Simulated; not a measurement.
**FePt3: a scan of the volume**

This session on FePt3 sets out to follow energy and moments against volume.

Method: DFT PBEsol, scalar-relativistic, plane waves, PAW.

## Step 1: Starting point

It takes space group Pm-3m (No. 221, cubic). The conventional cell has a = 3.864 Å, b = 3.864 Å, c = 3.864 Å, α = 90.00°, β = 90.00°, γ = 90.00°. Fe (site symmetry m-3m) is surrounded by 12 Pt at 2.73 Å. Pt (site symmetry 4/mmm) has 4 Fe at 2.73 Å and 8 Pt at 2.73 Å as nearest neighbours.

As a file:

```cif
data_structure
_symmetry_space_group_name_H-M 'P 1'
_symmetry_Int_Tables_number 1
_cell_length_a 3.8640
_cell_length_b 3.8640
_cell_length_c 3.8640
_cell_angle_alpha 90.000
_cell_angle_beta 90.000
_cell_angle_gamma 90.000
_cell_volume 57.69
loop_
_atom_site_label
_atom_site_type_symbol
_atom_site_fract_x
_atom_site_fract_y
_atom_site_fract_z
_atom_site_occupancy
Fe1 Fe 0.00000 0.00000 0.00000 1
Pt1 Pt 0.00000 0.50000 0.50000 1
Pt2 Pt 0.50000 0.00000 0.50000 1
Pt3 Pt 0.50000 0.50000 0.00000 1
```

Source of the structure: the Crystallography Open Database. It is taken as it stands there.

## Step 2: The base input

Input file input.yaml:

```yaml
crystal:
  lattice:
    - [3.864, 0.0, 0.0]
    - [0.0, 3.864, 0.0]
    - [0.0, 0.0, 3.864]
  atoms:
    - { symbol: Fe, position: [0.0, 0.0, 0.0], spin: 3.63 }
    - { symbol: Pt, position: [0.0, 0.5, 0.5], spin: 0.46 }
    - { symbol: Pt, position: [0.5, 0.0, 0.5], spin: 0.46 }
    - { symbol: Pt, position: [0.5, 0.5, 0.0], spin: 0.46 }
basis:
  ecutwfc: 420
kpoints:
  mp_grid: { grid: [12, 12, 12] }
hamiltonian:
  xc: pbesol
scf:
  occupations: { method: gaussian, width: 0.1 }
output:
  forces: true
  stress: true
  eigenvalues: true
  populations: true
  write_density: true
  write_potential: true
  elf: true
  volumetric_format: npy
magnetization:
  spin_polarized: true
```

It was run beforehand and gave: -10400.2508 eV/atom at zero smearing, pressure -0.95 GPa, largest force 0.000 eV/Å, no gap on the mesh, site moments Fe +3.26, Pt +0.38 (×3) μB, in 12 SCF cycles and 13 s.

## Step 3: V/V0 = 0.8, start: ferromagnetic

Input file input.yaml:

```yaml
crystal:
  lattice:
    - [3.5870198506, 0.0, 0.0]
    - [0.0, 3.5870198506, 0.0]
    - [0.0, 0.0, 3.5870198506]
  atoms:
    - { symbol: Fe, position: [0.0, 0.0, 0.0], spin: 4.0 }
    - { symbol: Pt, position: [0.0, 0.5, 0.5] }
    - { symbol: Pt, position: [0.5, 0.0, 0.5] }
    - { symbol: Pt, position: [0.5, 0.5, 0.0] }
basis:
  ecutwfc: 420
kpoints:
  mp_grid: { grid: [12, 12, 12] }
hamiltonian:
  xc: pbesol
scf:
  occupations: { method: gaussian, width: 0.1 }
  lower_state_search: "off"
output:
  forces: true
  stress: true
  eigenvalues: true
  populations: true
magnetization:
  spin_polarized: true
```

Started as:

```
$ dft run input.yaml --threads 1 --pin off --max-ram 2560MiB --backend cpu --events-out ev --progress --plain --runs-dir out
```

## Step 4: V/V0 = 0.86, start: ferromagnetic

Changes to input.yaml since step 3:

```diff
@@ -2,5 +2,5 @@
   lattice:
-    - [3.5870198506, 0.0, 0.0]
-    - [0.0, 3.5870198506, 0.0]
-    - [0.0, 0.0, 3.5870198506]
+    - [3.6745424436, 0.0, 0.0]
+    - [0.0, 3.6745424436, 0.0]
+    - [0.0, 0.0, 3.6745424436]
   atoms:
```

## Step 5: V/V0 = 0.92, start: ferromagnetic

Changes to input.yaml since step 4:

```diff
@@ -2,5 +2,5 @@
   lattice:
-    - [3.6745424436, 0.0, 0.0]
-    - [0.0, 3.6745424436, 0.0]
-    - [0.0, 0.0, 3.6745424436]
+    - [3.7580832245, 0.0, 0.0]
+    - [0.0, 3.7580832245, 0.0]
+    - [0.0, 0.0, 3.7580832245]
   atoms:
@@ -24,2 +24,6 @@
   populations: true
+  write_density: true
+  write_potential: true
+  elf: true
+  volumetric_format: npy
 magnetization:
```

## Step 6: V/V0 = 0.96, start: ferromagnetic

Changes to input.yaml since step 5:

```diff
@@ -2,5 +2,5 @@
   lattice:
-    - [3.7580832245, 0.0, 0.0]
-    - [0.0, 3.7580832245, 0.0]
-    - [0.0, 0.0, 3.7580832245]
+    - [3.8117773821, 0.0, 0.0]
+    - [0.0, 3.8117773821, 0.0]
+    - [0.0, 0.0, 3.8117773821]
   atoms:
@@ -24,6 +24,2 @@
   populations: true
-  write_density: true
-  write_potential: true
-  elf: true
-  volumetric_format: npy
 magnetization:
```

## Step 7: V/V0 = 1.04, start: ferromagnetic

Changes to input.yaml since step 6:

```diff
@@ -2,5 +2,5 @@
   lattice:
-    - [3.8117773821, 0.0, 0.0]
-    - [0.0, 3.8117773821, 0.0]
-    - [0.0, 0.0, 3.8117773821]
+    - [3.9148479364, 0.0, 0.0]
+    - [0.0, 3.9148479364, 0.0]
+    - [0.0, 0.0, 3.9148479364]
   atoms:
```

## Step 8: V/V0 = 1.1, start: ferromagnetic

Changes to input.yaml since step 7:

```diff
@@ -2,5 +2,5 @@
   lattice:
-    - [3.9148479364, 0.0, 0.0]
-    - [0.0, 3.9148479364, 0.0]
-    - [0.0, 0.0, 3.9148479364]
+    - [3.9887303661, 0.0, 0.0]
+    - [0.0, 3.9887303661, 0.0]
+    - [0.0, 0.0, 3.9887303661]
   atoms:
```

## Step 9: V/V0 = 1.18, start: ferromagnetic

Changes to input.yaml since step 8:

```diff
@@ -2,5 +2,5 @@
   lattice:
-    - [3.9887303661, 0.0, 0.0]
-    - [0.0, 3.9887303661, 0.0]
-    - [0.0, 0.0, 3.9887303661]
+    - [4.0831730555, 0.0, 0.0]
+    - [0.0, 4.0831730555, 0.0]
+    - [0.0, 0.0, 4.0831730555]
   atoms:
```

(Steps that only read results are left out.)

**Question.** What does this series show? Wanted: lowest point, start “ferromagnetic”.

The runs gave:

| quantity | value |
| --- | --- |
| lowest point, start “ferromagnetic” | V/V0 = 1.00 |

In words: For the start “ferromagnetic” the lowest point lies at V/V0 = 1.00. The pressure passes through zero near V/V0 = 0.997, about 14.37 Å³/atom. The largest site moment goes from 2.56 μB at the smallest volume to 3.47 μB at the largest, growing as the bands narrow. Spin-orbit coupling is left out for Pt.

Time and hardware: 8 of the runs behind this (PBEsol single point; inputs of 4 atoms) took 12 to 19 s of wall time each (median 14 s), on one thread of AMD EPYC 9R45 (Zen 5). The hosts were shared with other jobs. The program was a development build.
